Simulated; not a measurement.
# HO: a trial structure relaxed, part 3 of 4

Where does HO go from the start given, NaTl (B32) type (Fd-3m, No. 227)?

DFT PBE, scalar-relativistic, plane waves, PAW. The steps go on from the part before.

**4. Full relaxation**

Contents of input.yaml:

```yaml
crystal:
  lattice:
    - [0.0, 2.3571245008, 2.3571245008]
    - [2.3571245008, 0.0, 2.3571245008]
    - [2.3571245008, 2.3571245008, 0.0]
  atoms:
    - { symbol: H, position: [0.0, 0.0, 0.0] }
    - { symbol: H, position: [0.25, 0.25, 0.25] }
    - { symbol: O, position: [0.5, 0.5, 0.5], spin: 1.1 }
    - { symbol: O, position: [0.75, 0.75, 0.75], spin: 1.1 }
basis:
  ecutwfc: 420
kpoints:
  mp_grid: { grid: [16, 16, 16] }
hamiltonian:
  xc: pbe
scf:
  occupations: { method: gaussian, width: 0.1 }
output:
  forces: true
  stress: true
  eigenvalues: true
  populations: true
magnetization:
  spin_polarized: true
relax:
  adjacent_minimum: "off"
  f_tol: 0.01
  max_steps: 80
  cell: { stress_tol: 0.05 }
```

Run with:

```
$ dft run input.yaml --threads 1 --pin off --max-ram 2560MiB --backend cpu --events-out ev --progress --plain --runs-dir out
```

Output:

```text
Warning: RAYON_NUM_THREADS=1 ignored (pool sized by the plan → 1); use --threads N
Engine: dft, aarch64-unknown-linux-gnu
Pseudopotentials: kind: paw
Pseudopotential: H, paw, valence charge 1, recommended cutoff 420 eV (normal), H.paw
Pseudopotential: O, paw, valence charge 6, recommended cutoff 420 eV (normal), O.paw
Functional definition: PBE
  parameter kappa = 0.804
  parameter beta = 0.06672455060314922
  exchange = pbe_x(kappa = kappa, mu = beta*pi^2/3)
  correlation = pbe_c(beta = beta)
Crystal: 4 atoms, lattice volume = 26.193 Å³
Basis set: ecut = 420 eV, 531 PW (Γ), exchange–correlation on 48×48×48 points (8 copies of the dense FFT grid, shifted against one another)
Bands: 13, of which v1, the nominal top of the filled ones, is band 7 counted from 1 (6 counted from 0)
Symmetry: 48 space group operations
Space group: Fd-3m (ITA 227), of the structure as read, at distance tolerance 3.0e-5 Å
Magnetic group: BNS 227.128 (UNI 1630), of the structure as read, at distance tolerance 3.0e-5 Å
k-points: 145 of 4096
Non-local potential: H, projectors of the file, l = 0: 2, l = 1: 1
Non-local potential: O, projectors of the file, l = 0: 2, l = 1: 2, l = 2: 1
PAW form: soft (Blöchl's): semilocal exchange-correlation on the pseudo side does not see the compensation charge
PAW one-centre angular grid: H, 110 points (default); XC on 64 Gauss nodes
PAW one-centre angular grid: O, 110 points (default); XC on 64 Gauss nodes
Starting moments: Σ|m| = 2.2 μB on 2 of 4 sites
Initial wavefunctions: pseudopotential atomic-orbital guess
Functional: x = pbe(κ = 0.804, μ = 0.2195149727645171), c = pbe(β = 0.06672455060314922)
SCF iter   1: F=—  HF=-1154.788054 eV  |F-HF|=—  |Δ(HF+E_count)|=         —  Δρ=4.52e-2 (↑4.52e-2 ↓2.54e-2)  dr2=1.18e0  dr2_m=6.61e-2  M=2.041 μB ∫|m|=2.083 μB  β_m=1.00  ethr=3.10e-3  ⟨swp⟩=4.4  Hψ=18289  notcnv=0
preconditioner: auto → none  [metal: Δε(μ)=0.026 eV  Ē_g=16.643 eV  σ=0.100 eV  W_gap=0.14  n_scr=8 (ndim 8)  ℏωp=27.1 eV  f_vac=0.000  D(μ)=0.50/eV (n_scr^D=0)  sad-step TF]
SCF iter   2: F=—  HF=-1154.636802 eV  |F-HF|=—  |Δ(HF+E_count)|=   1.51e-1  Δρ=1.62e-2 (↑1.62e-2 ↓1.10e-2)  dr2=1.95e-1  dr2_m=6.49e-3  M=2.022 μB ∫|m|=2.083 μB  β_m=1.00  ethr=3.10e-3  ⟨swp⟩=2.3  Hψ=7619  notcnv=0  defer=441
SCF iter   3: F=—  HF=-1154.614050 eV  |F-HF|=—  |Δ(HF+E_count)|=   2.28e-2  Δρ=4.62e-3 (↑4.62e-3 ↓4.17e-3)  dr2=1.04e-2  dr2_m=1.14e-4  M=1.998 μB ∫|m|=2.078 μB  β_m=1.00  ethr=1.40e-3  ⟨swp⟩=2.0  Hψ=4422  notcnv=0  defer=441
SCF iter   4: F=—  HF=-1154.623409 eV  |F-HF|=—  |Δ(HF+E_count)|=   9.36e-3  Δρ=2.78e-3 (↑2.78e-3 ↓8.98e-4)  dr2=2.38e-3  dr2_m=4.55e-4  M=2.008 μB ∫|m|=2.103 μB  β_m=1.00  ethr=7.42e-5  ⟨swp⟩=2.4  Hψ=5671  notcnv=0  defer=440
SCF iter   5: F=—  HF=-1154.628304 eV  |F-HF|=—  |Δ(HF+E_count)|=   4.90e-3  Δρ=8.94e-4 (↑8.94e-4 ↓8.05e-4)  dr2=4.08e-5  dr2_m=1.33e-4  M=2.008 μB ∫|m|=2.117 μB  β_m=1.00  ethr=1.70e-5  ⟨swp⟩=1.5  Hψ=3802  notcnv=0  defer=440
SCF iter   6: F=—  HF=-1154.631576 eV  |F-HF|=—  |Δ(HF+E_count)|=   3.27e-3  Δρ=6.05e-4 (↑5.89e-4 ↓6.05e-4)  dr2=5.38e-6  dr2_m=8.38e-5  M=2.011 μB ∫|m|=2.130 μB  β_m=0.30  ethr=2.91e-7  ⟨swp⟩=2.0  Hψ=5128  notcnv=0  defer=440
Mixer restart at iter 6: flushing history
spin-set hold released at iteration 6 (site moments contracting): the magnetisation degrees of freedom join the quasi-Newton model from the next iteration; the mixer history was flushed
SCF iter   7: F=—  HF=-1154.633653 eV  |F-HF|=—  |Δ(HF+E_count)|=   2.08e-3  Δρ=7.28e-4 (↑7.28e-4 ↓6.68e-4)  dr2=3.74e-6  dr2_m=1.17e-4  M=2.014 μB ∫|m|=2.136 μB  β_m=0.65  ethr=3.84e-8  ⟨swp⟩=2.0  Hψ=5424  notcnv=0  defer=440
SCF iter   8: F=—  HF=-1154.635972 eV  |F-HF|=—  |Δ(HF+E_count)|=   2.32e-3  Δρ=7.77e-4 (↑3.64e-4 ↓7.77e-4)  dr2=5.06e-5  dr2_m=7.79e-5  M=2.020 μB ∫|m|=2.158 μB  β_m=0.82  ethr=2.67e-8  ⟨swp⟩=2.6  Hψ=5884  notcnv=0  defer=440
SCF iter   9: F=—  HF=-1154.636117 eV  |F-HF|=—  |Δ(HF+E_count)|=   1.45e-4  Δρ=1.07e-3 (↑1.07e-3 ↓1.13e-4)  dr2=3.29e-4  dr2_m=6.59e-5  M=2.024 μB ∫|m|=2.167 μB  β_m=0.82  ethr=2.67e-8  ⟨swp⟩=2.0  Hψ=5547  notcnv=0  defer=440
SCF iter  10: F=—  HF=-1154.636116 eV  |F-HF|=—  |Δ(HF+E_count)|=   1.68e-6  Δρ=1.40e-4 (↑1.02e-4 ↓1.40e-4)  dr2=4.57e-7  dr2_m=3.52e-6  M=2.023 μB ∫|m|=2.175 μB  β_m=0.91  ethr=2.67e-8  ⟨swp⟩=2.1  Hψ=5564  notcnv=0  defer=440
SCF iter  11: F=—  HF=-1154.636128 eV  |F-HF|=—  |Δ(HF+E_count)|=   1.18e-5  Δρ=5.16e-5 (↑4.02e-5 ↓5.16e-5)  dr2=6.87e-8  dr2_m=4.97e-7  M=2.023 μB ∫|m|=2.179 μB  β_m=0.96  ethr=7.14e-10  ⟨swp⟩=7.9  Hψ=18111  notcnv=0
iter 12 did not close the SCF: its close was put off until two iterations running show no level that it waits for move by more than its bar (scf_convergence_deferred on its scf_iter line)
SCF iter  12: F=-1154.636130 eV  HF=-1154.636130 eV  |F-HF|=3.69e-10  |Δ(HF+E_count)|=   2.37e-6  Δρ=2.79e-6 (↑2.64e-6 ↓2.79e-6)  dr2=1.66e-9  dr2_m=9.26e-10  M=2.023 μB ∫|m|=2.182 μB  β_m=0.91  ethr=4.91e-10  ⟨swp⟩=5.3  Hψ=16159  notcnv=0
SCF iter  13: F=-1154.636130 eV  HF=-1154.636130 eV  |F-HF|=2.50e-11  |Δ(HF+E_count)|=   3.22e-9  Δρ=6.45e-7 (↑6.45e-7 ↓1.90e-7)  dr2=6.09e-11  dr2_m=3.34e-11  M=2.023 μB ∫|m|=2.182 μB  ethr=1.19e-11  ⟨swp⟩=1.0  Hψ=10441  notcnv=0
SCF 1 converged in 13 iterations: F = -1154.636130 eV  dr2 = 6.09e-11
relax step   1: F+E_penalty+E_count = -1154.63612992 eV  Δ(F+E_penalty+E_count) = +0.000e0 eV  max|allowed force component| = 1.619e-17 eV/Å  Δτ_max = 0.0000 Å  P = -0.184 GPa  Ω = 26.193 Å³  (13 SCF iters, dr2 threshold 1.00e-7 eV, accepted)
Crystal: 4 atoms, lattice volume = 26.151 Å³
Initial density: handed on by an earlier stage of this run
Starting moments: Σ|m| = 2.2 μB on 2 of 4 sites; this step starts from the density that it was given
Initial wavefunctions: those handed on with the density
iter 1 solved again at ethr=1.56e-8 eV; its pass at ethr=3.10e-3 eV (dr2=2.19e-6 eV) is discarded
SCF iter   1: F=—  HF=-1154.636423 eV  |F-HF|=—  |Δ(HF+E_count)|=         —  Δρ=9.64e-5 (↑5.14e-5 ↓9.64e-5)  dr2=1.87e-6  dr2_m=6.55e-7  M=2.022 μB ∫|m|=2.180 μB  β_m=0.30  ethr=1.56e-8  ⟨swp⟩=2.6  Hψ=22324  notcnv=0
preconditioner: auto → none  [metal: Δε(μ)=0.010 eV  Ē_g=16.299 eV  σ=0.100 eV  W_gap=0.06  n_scr=8 (ndim 8)  ℏωp=27.2 eV  f_vac=0.000  D(μ)=0.80/eV (n_scr^D=8)]
SCF iter   2: F=—  HF=-1154.636423 eV  |F-HF|=—  |Δ(HF+E_count)|=   3.26e-8  Δρ=6.26e-5 (↑6.26e-5 ↓5.49e-5)  dr2=5.87e-7  dr2_m=6.68e-7  M=2.021 μB ∫|m|=2.180 μB  β_m=0.38  ethr=1.34e-8  ⟨swp⟩=2.0  Hψ=5502  notcnv=0
SCF iter   3: F=—  HF=-1154.636423 eV  |F-HF|=—  |Δ(HF+E_count)|=   2.03e-7  Δρ=4.82e-5 (↑3.44e-5 ↓4.82e-5)  dr2=1.34e-7  dr2_m=3.61e-7  M=2.021 μB ∫|m|=2.180 μB  β_m=0.61  ethr=4.19e-9  ⟨swp⟩=1.0  Hψ=3770  notcnv=0
iter 4 did not close the SCF: its close was put off for a magnetic moment that had not settled (scf_convergence_deferred on its scf_iter line)
SCF iter   4: F=-1154.636424 eV  HF=-1154.636424 eV  |F-HF|=3.07e-8  |Δ(HF+E_count)|=   3.84e-7  Δρ=2.08e-5 (↑2.08e-5 ↓1.31e-5)  dr2=1.43e-8  dr2_m=6.68e-8  M=2.021 μB ∫|m|=2.179 μB  β_m=0.81  ethr=6.03e-10  ⟨swp⟩=3.5  Hψ=11772  notcnv=0
SCF iter   5: F=-1154.636424 eV  HF=-1154.636424 eV  |F-HF|=7.06e-9  |Δ(HF+E_count)|=   9.86e-8  Δρ=4.57e-6 (↑4.40e-6 ↓4.57e-6)  dr2=1.73e-10  dr2_m=4.73e-9  M=2.021 μB ∫|m|=2.179 μB  ethr=1.02e-10  ⟨swp⟩=1.2  Hψ=10512  notcnv=0
SCF 2 converged in 5 iterations: F = -1154.636424 eV  dr2 = 1.73e-10
relax step   2: F+E_penalty+E_count = -1154.63642376 eV  Δ(F+E_penalty+E_count) = -2.938e-4 eV  max|allowed force component| = 6.477e-17 eV/Å  Δτ_max = 0.0000 Å  P = -0.009 GPa  Ω = 26.151 Å³  energy of the carried Pulay correction = +2.685e-4 eV  (5 SCF iters, dr2 threshold 8.44e-8 eV, accepted)
Initial wavefunctions: pseudopotential atomic-orbital guess (no wavefunctions were taken with the density)
iter 1 solved again at ethr=6.78e-7 eV; its pass at ethr=3.10e-3 eV (dr2=9.49e-5 eV) is discarded
SCF iter   1: F=—  HF=-1154.636140 eV  |F-HF|=—  |Δ(HF+E_count)|=         —  Δρ=1.36e-5 (↑1.36e-5 ↓7.14e-6)  dr2=1.30e-8  dr2_m=1.09e-8  M=2.021 μB ∫|m|=2.179 μB  β_m=0.30  ethr=6.78e-7  ⟨swp⟩=2.0  Hψ=25936  notcnv=0
eigensolver tolerance schedule: the retry pair's looser diagonalisation over-reported the residual by 7271.04 of it (diagonalisation noise at an unbounded share of the residual, at the tolerance the schedule requests for it); recorded, not acted on — ethr = c·dr2/N_el stays at c = 1.0e-1
preconditioner: auto → none  [metal: Δε(μ)=0.004 eV  Ē_g=16.300 eV  σ=0.100 eV  W_gap=0.02  n_scr=8 (ndim 8)  ℏωp=27.2 eV  f_vac=0.000  D(μ)=0.80/eV (n_scr^D=8)]
SCF iter   2: F=—  HF=-1154.636140 eV  |F-HF|=—  |Δ(HF+E_count)|=   2.97e-7  Δρ=8.26e-6 (↑8.26e-6 ↓7.02e-6)  dr2=5.63e-9  dr2_m=6.74e-9  M=2.021 μB ∫|m|=2.179 μB  β_m=0.47  ethr=9.32e-11  ⟨swp⟩=2.0  Hψ=5732  notcnv=0
SCF iter   3: F=—  HF=-1154.636140 eV  |F-HF|=—  |Δ(HF+E_count)|=   1.45e-8  Δρ=7.25e-6 (↑7.25e-6 ↓3.15e-6)  dr2=4.46e-9  dr2_m=5.02e-9  M=2.021 μB ∫|m|=2.179 μB  β_m=0.57  ethr=4.02e-11  ⟨swp⟩=2.1  Hψ=5464  notcnv=0
SCF iter   4: F=—  HF=-1154.636140 eV  |F-HF|=—  |Δ(HF+E_count)|=   8.93e-9  Δρ=2.77e-6 (↑2.77e-6 ↓2.37e-6)  dr2=1.87e-10  dr2_m=1.48e-9  M=2.021 μB ∫|m|=2.179 μB  β_m=0.79  ethr=3.18e-11  ⟨swp⟩=2.2  Hψ=5762  notcnv=0
SCF iter   5: F=—  HF=-1154.636140 eV  |F-HF|=—  |Δ(HF+E_count)|=   3.88e-9  Δρ=7.48e-7 (↑7.48e-7 ↓6.82e-7)  dr2=4.09e-11  dr2_m=9.82e-11  M=2.021 μB ∫|m|=2.178 μB  β_m=0.84  ethr=1.33e-12  ⟨swp⟩=2.0  Hψ=5847  notcnv=0
SCF iter   6: F=-1154.636140 eV  HF=-1154.636140 eV  |F-HF|=5.68e-12  |Δ(HF+E_count)|=  2.37e-10  Δρ=1.32e-7 (↑1.03e-7 ↓1.32e-7)  dr2=6.98e-13  dr2_m=2.45e-12  M=2.021 μB ∫|m|=2.178 μB  ethr=1.00e-12  ⟨swp⟩=3.8  Hψ=9534  notcnv=0
SCF 3 converged in 6 iterations: F = -1154.636140 eV  dr2 = 6.98e-13
relax step   3: F+E_penalty+E_count = -1154.63613962 eV  Δ(F+E_penalty+E_count) = +2.841e-4 eV  max|allowed force component| = 7.803e-17 eV/Å  Δτ_max = 0.0000 Å  P = -0.026 GPa  Ω = 26.151 Å³  stress off target by 2.58e-2 GPa  SCF on the basis re-selected at this cell (its energy is not comparable with the rows above)  (6 SCF iters)
basis re-selected at this cell: Δ(F+E_penalty+E_count) = +2.841e-4 eV, ΔP = -0.017 GPa vs the last step (what re-selecting the basis moved, of the pressure what is left beyond the Pulay correction that the steps carried, after the strain that the cell walked since its last selection, with what the two solves' SCF thresholds leave and, on support functions, any second-order correction that the steps lacked; it is no measure of the basis error at this ecutwfc). This SCF's stress stands 2.58e-2 GPa from its target on what of the cell is left free (relax.cell.stress_tol is 5.00e-2 GPa) and its largest allowed force component is 7.80e-17 eV/Å (relax.f_tol is 1.00e-2 eV/Å): within both
SCF converged after 6 iterations
Magnetization: 2.0210 μB (8.0105 up, 5.9895 down)
Absolute magnetization: 2.1784 μB (∫|ρ↑−ρ↓|, with the PAW one-centre terms)
Spin contamination: 0.0550 ħ² per cell (⟨S²⟩ above its minimum at these occupations)
Per-site moments (μB) at R_I (Å): [(-0.029676981484709205, 0.8415989450084918), (-0.02967698148470933, 0.841598945008492), (0.9787230406590637, 0.841598945008492), (0.9787230406590639, 0.8415989450084918)]
Free energy (F): -1154.636140 eV
Harris-Foulkes:  -1154.636140 eV  (|F-HF|=5.68e-12)
Internal energy: -1154.632120 eV  (E = F + TS)
E sigma→0 (E₀):  -1154.634130 eV
Entropy (-TS):   -0.004020 eV (-1.005 meV/atom)
Fermi energy:    3.495771 eV
--- Per-component energies (eV) ---
  E_band       = -55.369473
  E_kinetic    = 357.049221
  E_local      = -680.757034  (includes V_loc(G=0)·N_el)
  E_nonlocal   = 99.840225
  E_hartree    = 219.716538
  E_xc         = -158.809002
  E_vxc        = -202.812451  (∫ρ·V_xc dr)
  E_paw        = -313.180025  (= ΣΔE_a)
  E_vpaw       = -68.125657  (= ΣTr[D̂ρ^β])
  E_aug_tail   = 0.003162  (compensation charges beyond the density's cutoff)
  E_ewald      = -678.495205
  E_smearing   = -0.004020  (= −TS)
  E_closure    = -0.000000  (closes the sum)
  Σ components = -1154.636140   (vs F -1154.636140, Δ=0.00e0)
--- Forces (eV/Å), atoms counted from 1 ---
  atom   1  H      0.00000000    -0.00000000    -0.00000000
  atom   2  H     -0.00000000    -0.00000000     0.00000000
  atom   3  O      0.00000000     0.00000000     0.00000000
  atom   4  O      0.00000000    -0.00000000    -0.00000000
  max |Σ_I F_I| component: 3.02e-17 eV/Å
--- Stress (GPa, compression-positive) ---
       -0.025794      -0.000000      -0.000000
       -0.000000      -0.025794      -0.000000
       -0.000000      -0.000000      -0.025794
  P = ⅓ Tr σ = -0.0258 GPa (-0.258 kbar)
--- Band table (eV; the first three rows and the last of 290) ---
  k-point 0 ↑: bands = ["-17.6764", "-11.8527", "-0.6248", "-0.6248", "-0.6248", "0.8837", "1.6505", "1.6505", "1.6505", "8.1577", "19.6575", "19.6575", "19.6575"]
  k-point 1 ↑: bands = ["-17.6372", "-11.9046", "-0.7172", "-0.6688", "-0.6688", "0.5372", "1.6983", "1.6983", "2.1631", "8.0321", "19.4324", "19.4324", "19.8230"]
  k-point 2 ↑: bands = ["-17.5215", "-12.0559", "-1.1481", "-0.7843", "-0.7843", "0.4346", "1.8242", "1.8242", "2.8988", "7.7060", "18.9526", "18.9526", "20.1525"]
  k-point 144 ↓: bands = ["-13.1455", "-13.1455", "-2.4613", "-2.4613", "2.5470", "2.5470", "3.7634", "3.7634", "6.6172", "6.6172", "18.6796", "18.6796", "24.5933"]
--- Relaxed structure (2 steps of the walk, 2 accepted, 1 SCFs on fresh bases) ---
  F+E_penalty+E_count = -1154.63613962 eV   max|allowed force component| = 7.803e-17 eV/Å   (the final SCF, on the basis selected at the relaxed cell)
  cell:  # Å, volume = 26.1506 Å³
    - [5.6049092361851485e-34, 2.3558660724865836, 2.3558660724865836]
    - [2.3558660724865836, 3.8215290246716928e-34, 2.3558660724865836]
    - [2.3558660724865836, 2.3558660724865836, 4.331066227961251e-34]
  atoms:
    - { symbol: H, position: [-3.2342257245832486e-35, 7.915341904901108e-35, -4.851338586874873e-35] }
    - { symbol: H, position: [0.25, 0.25, 0.25] }
    - { symbol: O, position: [0.5, 0.5, 0.5] }
    - { symbol: O, position: [0.7500000000000001, 0.7500000000000001, 0.7500000000000001] }
--- Löwdin populations: 4 sites ---
  site symbol       q [e]    m [muB]
     0      H      0.7386    -0.0502
     1      H      0.7386    -0.0502
     2      O      6.2406     1.0620
     3      O      6.2406     1.0620
  spilling = 0.002972 (of n_electrons = 14.000000)
```

Wall time 16 s (1 thread of Arm Neoverse V2, shared host); peak memory 0.35 GiB.

Step by step:

| step | energy from step 1 (eV/cell) | largest force component (eV/Å) | pressure (GPa) | volume (Å³) |
| --- | --- | --- | --- | --- |
| 1 | 0.0000 | 0.0000 | -0.18 | 26.19 |
| 2 | -0.0003 | 0.0000 | -0.01 | 26.15 |
| 3 | 0.0000 | 0.0000 | -0.03 | 26.15 |

Step 1 is the start. Step 3 repeats the geometry before it on a plane-wave basis chosen anew for that cell, so its energy need not be comparable with the rows above.

Lengths and angles in the start's conventional setting:

|  | before | after | change |
| --- | --- | --- | --- |
| a (Å) | 4.714 | 4.712 | -0.1 % |
| b (Å) | 4.714 | 4.712 | -0.1 % |
| c (Å) | 4.714 | 4.712 | -0.1 % |
| volume (Å³/atom) | 6.55 | 6.54 | -0.2 % |
| shortest distance (Å) | 2.041 | 2.040 | -0.1 % |
| space group (0.01 Å) | Fd-3m | Fd-3m | same |

Forces and stress were held to the start's 48 operations: a distortion of lower symmetry was not tested.

Per atom:

| atom | moment in the atom's sphere (μB) | Löwdin electrons |
| --- | --- | --- |
| H1 | -0.03 | 0.74 |
| H2 | -0.03 | 0.74 |
| O3 | 0.98 | 6.24 |
| O4 | 0.98 | 6.24 |

**5. Reference for the rattle test**

Contents of input.yaml:

```yaml
crystal:
  lattice:
    - [-2.3558660725, 0.0, -2.3558660725]
    - [-2.3558660725, -2.3558660725, 0.0]
    - [-4.711732145, 2.3558660725, 2.3558660725]
  atoms:
    - { symbol: H, position: [0.5, 0.5, 0.5] }
    - { symbol: H, position: [1.0, 1.0, 0.0] }
    - { symbol: H, position: [0.625, 0.625, 0.125] }
    - { symbol: H, position: [0.125, 0.125, 0.625] }
    - { symbol: O, position: [0.25, 0.25, 0.25], spin: 1.08 }
    - { symbol: O, position: [0.75, 0.75, 0.75], spin: 1.08 }
    - { symbol: O, position: [0.875, 0.875, 0.375], spin: 1.08 }
    - { symbol: O, position: [0.375, 0.375, 0.875], spin: 1.08 }
basis:
  ecutwfc: 420
kpoints:
  mp_grid: { grid: [12, 12, 12] }
hamiltonian:
  xc: pbe
scf:
  occupations: { method: gaussian, width: 0.1 }
output:
  forces: true
  stress: true
  eigenvalues: true
  populations: true
magnetization:
  spin_polarized: true
```

Run with:

```
$ dft run input.yaml --threads 1 --pin off --max-ram 2560MiB --backend cpu --events-out ev --progress --plain --runs-dir out
```

Output (excerpt; [...] marks lines left out):

```text
Warning: RAYON_NUM_THREADS=1 ignored (pool sized by the plan → 1); use --threads N
[...]
[... 4 set-up lines as earlier in the session ...]
[...]
Crystal: 8 atoms, lattice volume = 52.301 Å³
[...]
  P = ⅓ Tr σ = 0.0112 GPa (0.112 kbar)
--- Band table (eV; the first three rows and the last of 378) ---
[... band rows left out ...]
[...]
--- Löwdin populations: 8 sites ---
  site symbol       q [e]    m [muB]
     0      H      0.7385    -0.0485
     1      H      0.7385    -0.0485
     2      H      0.7385    -0.0485
     3      H      0.7385    -0.0485
     4      O      6.2407     1.0642
     5      O      6.2407     1.0642
     6      O      6.2407     1.0642
     7      O      6.2407     1.0642
  spilling = 0.002972 (of n_electrons = 28.000000)
```

It took 24 s on 1 thread of Arm Neoverse V2, shared host; peak memory 0.55 GiB.

By site:

| atom | moment in the atom's sphere (μB) | Löwdin electrons |
| --- | --- | --- |
| H1 | -0.03 | 0.74 |
| H2 | -0.03 | 0.74 |
| H3 | -0.03 | 0.74 |
| H4 | -0.03 | 0.74 |
| O5 | 0.98 | 6.24 |
| O6 | 0.98 | 6.24 |
| O7 | 0.98 | 6.24 |
| O8 | 0.98 | 6.24 |

The cell is 2 times the relaxed one, so that distortions of longer period can show.

(Part 3 of 4 ends here.)
